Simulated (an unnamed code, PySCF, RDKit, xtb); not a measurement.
**GeSiH3Cl3O: which of the isomers drawn lies lowest?**

A sample of isomers of GeSiH3Cl3O is drawn. Aim: find which of them has the lowest free energy at 298.15 K, then its properties. The sample is small against all isomers, and the most stable one of this formula need not be in it. One structure proposed beforehand is put among the starts (marked given), to see whether the search confirms or beats it.

The funnel: GFN2-xTB relaxations, single points with a density functional, relaxations at PBE0-D4/def2-SVP, harmonic vibrations (at GFN2-xTB), and a last energy at a higher level. All values are calculated.

3 further runs of the same task are left out: 3 set aside as unsound or not needed.

### 1 Drawing up candidates

Isomers were drawn by moving bonds and hydrogen atoms under normal valences; this is a sample, not all of them. O–O, O–halogen and N–halogen bonds and N–N–N chains are not drawn. That gives 10 candidates.

```tsv
label	SMILES	spin
c016	[OH][GeH2][Si](Cl)(Cl)Cl	singlet
c136	Cl[SiH2][O][GeH]([Cl])[Cl]	singlet
c203	O[Si](Cl)(Cl)[GeH2][Cl]	singlet
c204	[Cl][GeH2][O][SiH](Cl)Cl	singlet
c269	O[SiH2][Ge]([Cl])([Cl])[Cl]	singlet
c538	[OH][Ge]([Cl])([Cl])[SiH2]Cl	singlet
c637	[SiH3][O][Ge]([Cl])([Cl])[Cl]	singlet
c792	O[Si@H](Cl)[GeH]([Cl])[Cl]	singlet
c831	[OH][Ge@H]([Cl])[SiH](Cl)Cl	singlet
c957	Cl[Si](Cl)(Cl)[O][GeH3]	singlet
```

Candidates are built by distance geometry, with a force field where one applies, in up to four conformers (letters a to d).

### 2 Search with GFN2-xTB

All 22 starts are relaxed the same way. One of them, c831b (drawn by moving bonds, embedded by distance geometry and UFF), in full:

Contents of start.xyz:

```xyz
9
c831b
Cl     2.704366    -0.994944     0.745983
Cl    -1.188829     1.734272     3.449859
Cl    -1.456198    -0.917691     1.355121
Ge     1.810475     0.051170     2.409130
O      2.789757     1.500037     2.802790
Si    -0.300068     0.720577     1.826272
H      2.788222     2.088314     1.984362
H      1.729004    -0.907264     3.649160
H     -0.233604     1.579511     0.659570
```

Command:

```bash
$ xtb start.xyz --gfn 2 --opt
```

Log, shortened:

```text
* xtb version 6.7.1
[...]
          :  # basis functions                  57          :
[...]
          :  # electrons                        38          :
[...]
          :  Hamiltonian                  GFN2-xTB          :
[...]
          :  net charge                          0          :
          :  unpaired electrons                  0          :
[...]
   *** convergence criteria satisfied after 17 iterations ***
[...]
   *** GEOMETRY OPTIMIZATION CONVERGED AFTER 12 ITERATIONS ***
[...]
   *** convergence criteria satisfied after 3 iterations ***
[...]
         ::                     SUMMARY                     ::
         :::::::::::::::::::::::::::::::::::::::::::::::::::::
         :: total energy             -23.084188290845 Eh    ::
         :: gradient norm              0.000572375026 Eh/a0 ::
         :: HOMO-LUMO gap              4.779780914620 eV    ::
         ::.................................................::
         :: SCC energy               -23.141836165293 Eh    ::
         :: -> isotropic ES            0.042756798558 Eh    ::
         :: -> anisotropic ES         -0.000520297793 Eh    ::
         :: -> anisotropic XC         -0.000520875944 Eh    ::
         :: -> dispersion             -0.009164937378 Eh    ::
         :: repulsion energy           0.057647874449 Eh    ::
         :: add. restraining           0.000000000000 Eh    ::
         :: total charge              -0.000000000000 e     ::
         :::::::::::::::::::::::::::::::::::::::::::::::::::::
[...]
        19        2.0000           -0.4064788             -11.0609 (HOMO)
        20                         -0.2308251              -6.2811 (LUMO)
[...]
     #   Z          covCN         q      C6AA      α(0)
     1  17          0.816    -0.190   105.014    15.677
     2  17          0.810    -0.176   104.563    15.643
     3  17          0.810    -0.187   104.933    15.670
     4  32          3.454     0.239   170.830    23.668
     5   8          1.586    -0.472    22.332     6.377
     6  14          3.449     0.496   103.174    19.797
     7   1          0.808     0.314     0.679     1.294
     8   1          0.932    -0.000     3.060     2.735
     9   1          0.918    -0.025     3.539     2.942
[...]
     #   Z sym  total        # sym  WBO       # sym  WBO       # sym  WBO
 ---------------------------------------------------------------------------
     1  17      1.309 --     4      1.146
     2  17      1.310 --     6      1.193
     3  17      1.300 --     6      1.179
     4  32      3.884 --     5      1.186     1      1.146     8      0.795
                             6      0.622
     5   8      2.194 --     4      1.186     7      0.871
     6  14      4.033 --     2      1.193     3      1.179     9      0.849
                             4      0.622
     7   1      0.901 --     5      0.871
     8   1      1.000 --     4      0.795
     9   1      0.999 --     6      0.849
 ---------------------------------------------------------------------------
[...]
molecular dipole:
                 x           y           z       tot (Debye)
 q only:       -0.312       0.673      -0.377
   full:       -0.531       0.655      -0.347       2.317
molecular quadrupole (traceless):
[...]
          | TOTAL ENERGY              -23.084188290845 Eh   |
          | GRADIENT NORM               0.000572375026 Eh/α |
          | HOMO-LUMO GAP               4.779780914620 eV   |
           -------------------------------------------------
[...]
```

### 3 What the search left

22 of the 22 relaxations converged; 3 ended on a minimum already found. 19 distinct structures remain:

```tsv
label	start	SMILES after	spin	energy (kcal/mol)
c136b	drawn	Cl[SiH2][O][GeH]([Cl])[Cl]	singlet	0.0
c136d	drawn	Cl[SiH2][O][GeH]([Cl])[Cl]	singlet	0.0
c136c	drawn	Cl[SiH2][O][GeH]([Cl])[Cl]	singlet	0.3
c637a	given	[SiH3][O][Ge]([Cl])([Cl])[Cl]	singlet	0.4
c269a	drawn	O[SiH2][Ge]([Cl])([Cl])[Cl]	singlet	3.4
c204a	drawn	[Cl][GeH2][O][SiH](Cl)Cl	singlet	8.9
c204d	drawn	[Cl][GeH2][O][SiH](Cl)Cl	singlet	9.0
c204b	drawn	[Cl][GeH2][O][SiH](Cl)Cl	singlet	9.1
c204c	drawn	[Cl][GeH2][O][SiH](Cl)Cl	singlet	9.5
c792a	drawn	O[Si@H](Cl)[GeH]([Cl])[Cl]	singlet	14.8
c792b	drawn	O[Si@H](Cl)[GeH]([Cl])[Cl]	singlet	15.1
c538a	drawn	[OH][Ge]([Cl])([Cl])[SiH2]Cl	singlet	23.1
c957a	drawn	Cl[Si](Cl)(Cl)[O][GeH3]	singlet	27.1
c203b	drawn	O[Si](Cl)(Cl)[GeH2][Cl]	singlet	27.4
c203a	drawn	O[Si](Cl)(Cl)[GeH2][Cl]	singlet	27.9
c831b	drawn	[OH][Ge@H]([Cl])[SiH](Cl)Cl	singlet	34.3
c831a	drawn	[OH][Ge@H]([Cl])[SiH](Cl)Cl	singlet	34.4
c016a	drawn	[OH][GeH2][Si](Cl)(Cl)Cl	singlet	47.8
c016b	drawn	[OH][GeH2][Si](Cl)(Cl)Cl	singlet	48.1
```

### 4 Single points on the low minima

A choice of the minima (the low ones first, few conformers of a pattern, up to a cap) and the lowest that fell apart get a single point at r2SCAN-D4/def2-SVP on the tight-binding geometry, and one at HF/STO-3G for comparison. The lowest singlets are also tried as triplets at the same geometry (label ending in t). Within 30 kcal/mol but not screened, among others: c136c, c204b, c204c, c203b, c203a. The first, c637a:

Contents of input.yaml:

```yaml
basis:
  gaussian: {orbitals: def2-SVP}
crystal:
  periodic: [false, false, false]
  atoms:
    - {symbol: Cl, position_ang: [-1.961751, 1.131417, -1.691161]}
    - {symbol: Cl, position_ang: [1.402180, 1.968442, -2.057388]}
    - {symbol: Cl, position_ang: [-0.260985, 2.657431, 0.931089]}
    - {symbol: Ge, position_ang: [-0.102956, 1.367980, -0.727344]}
    - {symbol: O, position_ang: [0.413620, -0.174809, -0.165779]}
    - {symbol: Si, position_ang: [0.181741, -1.504945, 0.760052]}
    - {symbol: H, position_ang: [1.367098, -2.285346, 0.425334]}
    - {symbol: H, position_ang: [-1.076361, -2.128788, 0.349983]}
    - {symbol: H, position_ang: [0.125914, -1.077682, 2.158015]}
hamiltonian: {xc: {name: r2SCAN}, dispersion: d4}
scf: {lower_state_search: "off"}
output: {orbitals: {seedname: orbitals}}
```

Command:

```bash
$ dft run input.yaml --threads 2 --pin off --max-ram 6090MiB --events-out events.jsonl --progress --plain --runs-dir runs
```

Log, shortened:

```text
Warning: RAYON_NUM_THREADS=2 ignored (pool sized by the plan → 2); use --threads N
Functional definition: r2SCAN
  name "r2SCAN"
[...]
1449 factors; their error is unknown
[...]
mean field -104037.60052249 eV, -3823.3112999830 hartree, gradient 8.7e-7 eV, S^2 0.000000; 0 other end points of the search recorded, 0 dependent functions left out
reference -104037.60053207 eV, -3823.3113003350 hartree; 54, 54 occupied and 79, 79 virtual orbitals, 1449 factors
Total energy: -104037.68647597 eV, -3823.3144587151 hartree
Checks for a lower state left out: stability, starts, cluster_reference, orbital_swaps, neighbouring_geometries, increment
```

Run time: 3.6 s. Hardware: 2 threads of Arm Neoverse V2, shared host; peak memory 0.19 GiB.

Relative energies in kcal/mol, each column from its lowest structure that stays in one piece:

```tsv
label	SMILES	spin	GFN2-xTB	HF/STO-3G	r2SCAN-D4/def2-SVP
c957a	Cl[Si](Cl)(Cl)[O][GeH3]	singlet	27.1	2.1	0.0
c204a	[Cl][GeH2][O][SiH](Cl)Cl	singlet	8.9	0.7	5.3
c204d	[Cl][GeH2][O][SiH](Cl)Cl	singlet	9.0	0.9	5.5
c136b	Cl[SiH2][O][GeH]([Cl])[Cl]	singlet	0.0	0.0	11.9
c136d	Cl[SiH2][O][GeH]([Cl])[Cl]	singlet	0.0	0.0	12.0
c792a	O[Si@H](Cl)[GeH]([Cl])[Cl]	singlet	14.8	12.1	20.0
c637a	[SiH3][O][Ge]([Cl])([Cl])[Cl]	singlet	0.4	1.3	20.1
c792b	O[Si@H](Cl)[GeH]([Cl])[Cl]	singlet	15.1	12.9	20.5
c269a	O[SiH2][Ge]([Cl])([Cl])[Cl]	singlet	3.4	13.6	24.0
c538a	[OH][Ge]([Cl])([Cl])[SiH2]Cl	singlet	23.1	14.2	32.0
c957at	Cl[Si](Cl)(Cl)[O][GeH3]	triplet	–	–	160.6
c204at	[Cl][GeH2][O][SiH](Cl)Cl	triplet	–	–	164.7
```

Measured from c957a, GFN2-xTB misplaces c269a by 48 kcal/mol against r2SCAN-D4/def2-SVP, so minima dropped on its energies alone could hide the lowest isomer.

### 5 Relaxing the best candidates

The first, c637a:

input.yaml: that of step 4 with these lines changed.

```diff
@@ -1,3 +1 @@
-basis:
-  gaussian: {orbitals: def2-SVP}
 crystal:
@@ -14,4 +12,11 @@
     - {symbol: H, position_ang: [0.125914, -1.077682, 2.158015]}
-hamiltonian: {xc: {name: r2SCAN}, dispersion: d4}
-scf: {lower_state_search: "off"}
-output: {orbitals: {seedname: orbitals}}
+basis:
+  gaussian:
+    orbitals: def2-SVP
+scf:
+  lower_state_search: "off"
+hamiltonian:
+  xc: pbe0
+  dispersion: d4
+relax:
+  f_tol: 0.006
```

Command:

```bash
$ dft run input.yaml --threads 2 --pin off --max-ram 6090MiB --events-out events.jsonl --progress --plain --runs-dir runs
```

Log, shortened:

```text
Warning: RAYON_NUM_THREADS=2 ignored (pool sized by the plan → 2); use --threads N
[...]
Functional definition: PBE0
  name "PBE0"
[...]
1312 factors; integrals over basis functions are off by at most 5.5e-4 eV
[...]
mean field -104016.69718323 eV, -3822.5431164341 hartree, gradient 4.1e-6 eV, S^2 0.000000; 0 other end points of the search recorded, 0 dependent functions left out
[...]
reference -104016.69721132 eV, -3822.5431174665 hartree; 54, 54 occupied and 79, 79 virtual orbitals, 1312 factors
relax step   1: F+E_penalty+E_count = -104017.00307900 eV  Δ(F+E_penalty+E_count) = +0.000e0 eV  max|allowed force component| = 8.571e-1 eV/Å  Δτ_max = 0.0000 Å  (14 SCF iters, accepted)
[...]
relax step   3: F+E_penalty+E_count = -104017.14001807 eV  Δ(F+E_penalty+E_count) = -5.998e-3 eV  max|allowed force component| = 1.656e-1 eV/Å  Δτ_max = 0.0248 Å  (20 SCF iters, accepted)
[...]
Atom 0 at    -1.956163     1.055895    -1.642839 Å, force     0.000387     0.000003     0.000866 eV/Å
Atom 1 at     1.292358     2.218062    -2.128233 Å, force    -0.000759     0.000245     0.000502 eV/Å
Atom 2 at    -0.261675     2.573982     0.969896 Å, force    -0.000517    -0.000692    -0.000351 eV/Å
Atom 3 at    -0.044766     1.328219    -0.743862 Å, force     0.000696     0.000090    -0.000713 eV/Å
Atom 4 at     0.612347    -0.207001    -0.278036 Å, force     0.000648    -0.000841     0.000063 eV/Å
Atom 5 at     0.194614    -1.477407     0.736052 Å, force     0.000354    -0.000020     0.000040 eV/Å
Atom 6 at     1.270700    -2.496084     0.610306 Å, force    -0.000405    -0.000013     0.000120 eV/Å
Atom 7 at    -1.117278    -2.050158     0.316304 Å, force    -0.000248     0.000608    -0.000132 eV/Å
Atom 8 at     0.098363    -0.991807     2.143213 Å, force    -0.000155     0.000620    -0.000395 eV/Å
Dipole moment:    -0.025628    -0.216128     0.142760 e Å
Checks for a lower state left out: stability, starts, cluster_reference, orbital_swaps, neighbouring_geometries, increment
```

Run time: 33 s. Hardware: 2 threads of Arm Neoverse V2, shared host; peak memory 0.34 GiB.

Energy change by step (eV): 0.0000, -0.1309, -0.1369, -0.1450, -0.1443, -0.1479, -0.1549, -0.1550, -0.1552.

After the run. Bond lengths: Cl1–Ge4 2.130 Å, Cl2–Ge4 2.120 Å, Cl3–Ge4 2.130 Å, Ge4–O5 1.734 Å, O5–Si6 1.678 Å, Si6–H7 1.487 Å, Si6–H8 1.492 Å, Si6–H9 1.492 Å. Some angles: Cl1–Ge4–Cl2 110.1°, Cl1–Ge4–Cl3 108.8°, Cl1–Ge4–O5 109.9°, Cl2–Ge4–Cl3 110.1°, Cl2–Ge4–O5 107.9°, Cl3–Ge4–O5 109.9°, Ge4–O5–Si6 137.6°, O5–Si6–H7 106.7°, O5–Si6–H8 109.8°, O5–Si6–H9 109.9°.

### 6 The relaxed candidates

```tsv
label	spin	r2SCAN-D4/def2-SVP (kcal/mol)	PBE0-D4/def2-SVP, relaxed (kcal/mol)	time
c957a	singlet	0.0	0.0	32 s
c204a	singlet	5.3	3.3	61 s
c204d	singlet	5.5	3.6	1.9 min
c136b	singlet	11.9	10.1	1.9 min
c637a	singlet	20.1	19.9	33 s
```

c957a: Bond lengths: Ge4–O5 1.798 Å, Cl1–Si6 2.036 Å, Cl2–Si6 2.047 Å, Cl3–Si6 2.047 Å, O5–Si6 1.617 Å, Ge4–H7 1.531 Å, Ge4–H8 1.535 Å, Ge4–H9 1.535 Å. Some angles: Ge4–O5–Si6 138.3°, Cl1–Si6–Cl2 109.2°, Cl1–Si6–Cl3 109.2°, Cl1–Si6–O5 109.1°, Cl2–Si6–Cl3 108.0°, Cl2–Si6–O5 110.7°, Cl3–Si6–O5 110.7°, O5–Ge4–H7 104.6°, O5–Ge4–H8 107.3°, O5–Ge4–H9 107.3°.

c204a: Bond lengths: Cl1–Ge4 2.150 Å, Ge4–O5 1.778 Å, Cl2–Si6 2.059 Å, Cl3–Si6 2.049 Å, O5–Si6 1.636 Å, Ge4–H7 1.530 Å, Ge4–H8 1.528 Å, Si6–H9 1.475 Å. Some angles: Cl1–Ge4–O5 107.8°, Ge4–O5–Si6 136.7°, Cl2–Si6–Cl3 108.4°, Cl2–Si6–O5 109.2°, Cl3–Si6–O5 110.8°, Cl1–Ge4–H7 108.5°, Cl1–Ge4–H8 109.1°, O5–Ge4–H7 108.7°, O5–Ge4–H8 105.7°, Cl2–Si6–H9 109.6°.

c204d: Bond lengths: Cl1–Ge4 2.149 Å, Ge4–O5 1.778 Å, Cl2–Si6 2.053 Å, Cl3–Si6 2.058 Å, O5–Si6 1.635 Å, Ge4–H7 1.527 Å, Ge4–H8 1.530 Å, Si6–H9 1.475 Å. Some angles: Cl1–Ge4–O5 107.1°, Ge4–O5–Si6 137.1°, Cl2–Si6–Cl3 108.0°, Cl2–Si6–O5 109.5°, Cl3–Si6–O5 109.5°, Cl1–Ge4–H7 108.9°, Cl1–Ge4–H8 108.5°, O5–Ge4–H7 105.7°, O5–Ge4–H8 109.4°, Cl2–Si6–H9 109.3°.

c136b: Bond lengths: Cl2–Ge4 2.142 Å, Cl3–Ge4 2.135 Å, Ge4–O5 1.754 Å, Cl1–Si6 2.062 Å, O5–Si6 1.658 Å, Si6–H7 1.485 Å, Si6–H8 1.482 Å, Ge4–H9 1.523 Å. Some angles: Cl2–Ge4–Cl3 108.5°, Cl2–Ge4–O5 107.9°, Cl3–Ge4–O5 108.9°, Ge4–O5–Si6 136.4°, Cl1–Si6–O5 109.9°, Cl2–Ge4–H9 111.5°, Cl3–Ge4–H9 111.2°, O5–Ge4–H9 108.8°, Cl1–Si6–H7 107.9°, Cl1–Si6–H8 108.9°.

### 7 Vibrations and thermal terms

The lowest few in one piece go on as finalists. In this search the thermal terms come from GFN2-xTB at its own nearest minimum. The first, c637a:

Contents of start.xyz:

```xyz
9
c637a
Cl    -1.956163     1.055895    -1.642839
Cl     1.292358     2.218062    -2.128233
Cl    -0.261675     2.573982     0.969896
Ge    -0.044766     1.328219    -0.743862
O      0.612347    -0.207001    -0.278036
Si     0.194614    -1.477407     0.736052
H      1.270700    -2.496084     0.610306
H     -1.117278    -2.050158     0.316304
H      0.098363    -0.991807     2.143213
```

Command:

```bash
$ xtb start.xyz --gfn 2 --ohess tight
```

Log, shortened:

```text
* xtb version 6.7.1
[...]
          :  # basis functions                  57          :
[...]
          :  # electrons                        38          :
[...]
          :  Hamiltonian                  GFN2-xTB          :
[...]
          :  net charge                          0          :
          :  unpaired electrons                  0          :
[...]
   *** convergence criteria satisfied after 15 iterations ***
[...]
   *** GEOMETRY OPTIMIZATION CONVERGED AFTER 11 ITERATIONS ***
[...]
   *** convergence criteria satisfied after 3 iterations ***
[...]
         ::                     SUMMARY                     ::
         :::::::::::::::::::::::::::::::::::::::::::::::::::::
         :: total energy             -23.138297731152 Eh    ::
         :: gradient norm              0.000136790279 Eh/a0 ::
         :: HOMO-LUMO gap              4.883642686995 eV    ::
         ::.................................................::
         :: SCC energy               -23.193300101212 Eh    ::
         :: -> isotropic ES            0.030055501505 Eh    ::
         :: -> anisotropic ES         -0.004179990028 Eh    ::
         :: -> anisotropic XC         -0.002884676103 Eh    ::
         :: -> dispersion             -0.010061968074 Eh    ::
         :: repulsion energy           0.055002370060 Eh    ::
         :: add. restraining           0.000000000000 Eh    ::
         :: total charge               0.000000000000 e     ::
         :::::::::::::::::::::::::::::::::::::::::::::::::::::
[...]
        19        2.0000           -0.4342064             -11.8154 (HOMO)
        20                         -0.2547361              -6.9317 (LUMO)
[...]
molecular dipole:
                 x           y           z       tot (Debye)
 q only:       -0.101      -0.607       0.421
   full:       -0.047      -0.472       0.307       1.436
molecular quadrupole (traceless):
[...]
          | TOTAL ENERGY              -23.138297731207 Eh   |
          | TOTAL ENTHALPY            -23.095772982916 Eh   |
          | TOTAL FREE ENERGY         -23.145771709420 Eh   |
          | GRADIENT NORM               0.000136447311 Eh/α |
[...]
```

### 8 Zero-point energy and free-energy terms

As xtb prints them, at 298.15 K, with its own treatment of low modes:

```tsv
label	SMILES	spin	lowest mode (cm⁻¹)	zero-point (kcal/mol)	G − E (kcal/mol)
c957a	Cl[Si](Cl)(Cl)[O][GeH3]	singlet	12i	19.2	-4.7
c204a	[Cl][GeH2][O][SiH](Cl)Cl	singlet	12	19.5	-4.0
c204d	[Cl][GeH2][O][SiH](Cl)Cl	singlet	2i	19.5	-4.7
c136b	Cl[SiH2][O][GeH]([Cl])[Cl]	singlet	6	19.6	-4.2
c637a	[SiH3][O][Ge]([Cl])([Cl])[Cl]	singlet	26	19.4	-4.7
```

c957a, c204d keep an imaginary mode, a small one that points to a nearly free motion; the harmonic terms are rough for it.

### 9 Energies at the top level

Each finalist gets a single point at CCSD(T)/def2-SVP + MP2/def2-TZVPP - MP2/def2-SVP.

c957a, CCSD(T)/def2-SVP:

Contents of input.yaml:

```yaml
crystal:
  periodic: [false, false, false]
  atoms:
    - {symbol: Cl, position_ang: [-0.688699, 0.647242, 4.923639]}
    - {symbol: Cl, position_ang: [2.566419, 0.776720, 4.244789]}
    - {symbol: Cl, position_ang: [0.793612, -1.863162, 3.319606]}
    - {symbol: Ge, position_ang: [1.074084, 1.010880, 0.491629]}
    - {symbol: O, position_ang: [0.389456, 0.895326, 2.150168]}
    - {symbol: Si, position_ang: [0.738348, 0.169803, 3.552188]}
    - {symbol: H, position_ang: [0.107036, 1.928623, -0.261283]}
    - {symbol: H, position_ang: [1.109525, -0.410378, -0.087506]}
    - {symbol: H, position_ang: [2.480159, 1.613681, 0.619156]}
basis:
  gaussian:
    orbitals: def2-SVP
correlation:
  method: ccsd_t
  frozen_orbitals: {Cl: 5, H: 0, O: 1, Ge: 9, Si: 5}
magnetization:
  spin_polarized: false
```

Command:

```bash
$ dft run input.yaml --threads 2 --pin off --max-ram 6090MiB --events-out events.jsonl --progress --plain --runs-dir runs
```

Log, shortened:

```text
Warning: RAYON_NUM_THREADS=2 ignored (pool sized by the plan → 2); use --threads N
Functional definition: HF
  name "HF"
[...]
1237 factors; integrals over basis functions are off by at most 1.3e-3 eV
[...]
mean field -103914.55444067 eV, -3818.7894398799 hartree, gradient 5.4e-6 eV, S^2 0.000000; 0 other end points of the search recorded, 0 dependent functions left out
30 core orbitals not correlated: weight in the atoms' cores, before any rotation towards them, 1.000 or more for the frozen orbitals, at most 0.000 for the correlated occupied ones
reference -103914.55444067 eV, -3818.7894398799 hartree; 24, 24 occupied and 79, 79 virtual orbitals, 1237 factors
second order -24.43477816 eV of doubles, -0.00000000 eV of singles
cycle   1  -24.97289703 eV  change   -5.4e-1 eV  update   1.1e-1
[...]
cycle   8  -25.69360854 eV  change   -2.2e-5 eV  update   2.7e-5
perturbative correction -0.61597909 eV, -0.0226368141 hartree
Total energy: -103940.86402830 eV, -3819.7562993921 hartree
```

Wall time 31 s (2 threads of Arm Neoverse V2, shared host); peak memory 0.71 GiB.

### 10 c957a at MP2/def2-TZVPP

Contents of input.yaml:

```yaml
crystal:
  periodic: [false, false, false]
  atoms:
    - symbol: Cl
      position_ang: [-0.688699, 0.647242, 4.923639]
    - symbol: Cl
      position_ang: [2.566419, 0.776720, 4.244789]
    - symbol: Cl
      position_ang: [0.793612, -1.863162, 3.319606]
    - symbol: Ge
      position_ang: [1.074084, 1.010880, 0.491629]
    - symbol: O
      position_ang: [0.389456, 0.895326, 2.150168]
    - symbol: Si
      position_ang: [0.738348, 0.169803, 3.552188]
    - symbol: H
      position_ang: [0.107036, 1.928623, -0.261283]
    - symbol: H
      position_ang: [1.109525, -0.410378, -0.087506]
    - symbol: H
      position_ang: [2.480159, 1.613681, 0.619156]
basis:
  gaussian:
    orbitals: def2-TZVPP
correlation:
  method: mp2
  frozen_orbitals: {Cl: 5, H: 0, O: 1, Ge: 9, Si: 5}
```

Command:

```bash
$ dft run input.yaml --threads 2 --pin off --max-ram 6090MiB --events-out events.jsonl --progress --plain --runs-dir runs
```

Log:

```text
Warning: RAYON_NUM_THREADS=2 ignored (pool sized by the plan → 2); use --threads N
[... 2 set-up lines as earlier in the session ...]
  exchange = exact_x
  correlation = 0
1749 factors; integrals over basis functions are off by at most 8.5e-4 eV
mean field evaluation 1: about -103936.4394 eV, gradient 4.1e1 eV
mean field evaluation 2: about -103936.8147 eV, gradient 4.2e1 eV
mean field evaluation 4: about -103940.2958 eV, gradient 3.4e0 eV
mean field evaluation 8: about -103940.3592 eV, gradient 3.6e-1 eV
mean field -103940.35970348 eV, -3819.7377657966 hartree, gradient 5.0e-6 eV, S^2 0.000000; 0 other end points of the search recorded, 0 dependent functions left out
30 core orbitals not correlated: weight in the atoms' cores, before any rotation towards them, 1.000 or more for the frozen orbitals, at most 0.000 for the correlated occupied ones
reference -103940.35970348 eV, -3819.7377657966 hartree; 24, 24 occupied and 235, 235 virtual orbitals, 1749 factors
second order -31.80696967 eV of doubles, -0.00000000 eV of singles
Total energy: -103972.16667315 eV, -3820.9066503726 hartree
```

Wall time 15 s (2 threads of Arm Neoverse V2, shared host); peak memory 0.89 GiB.

(Part 1 of 2 ends here.)
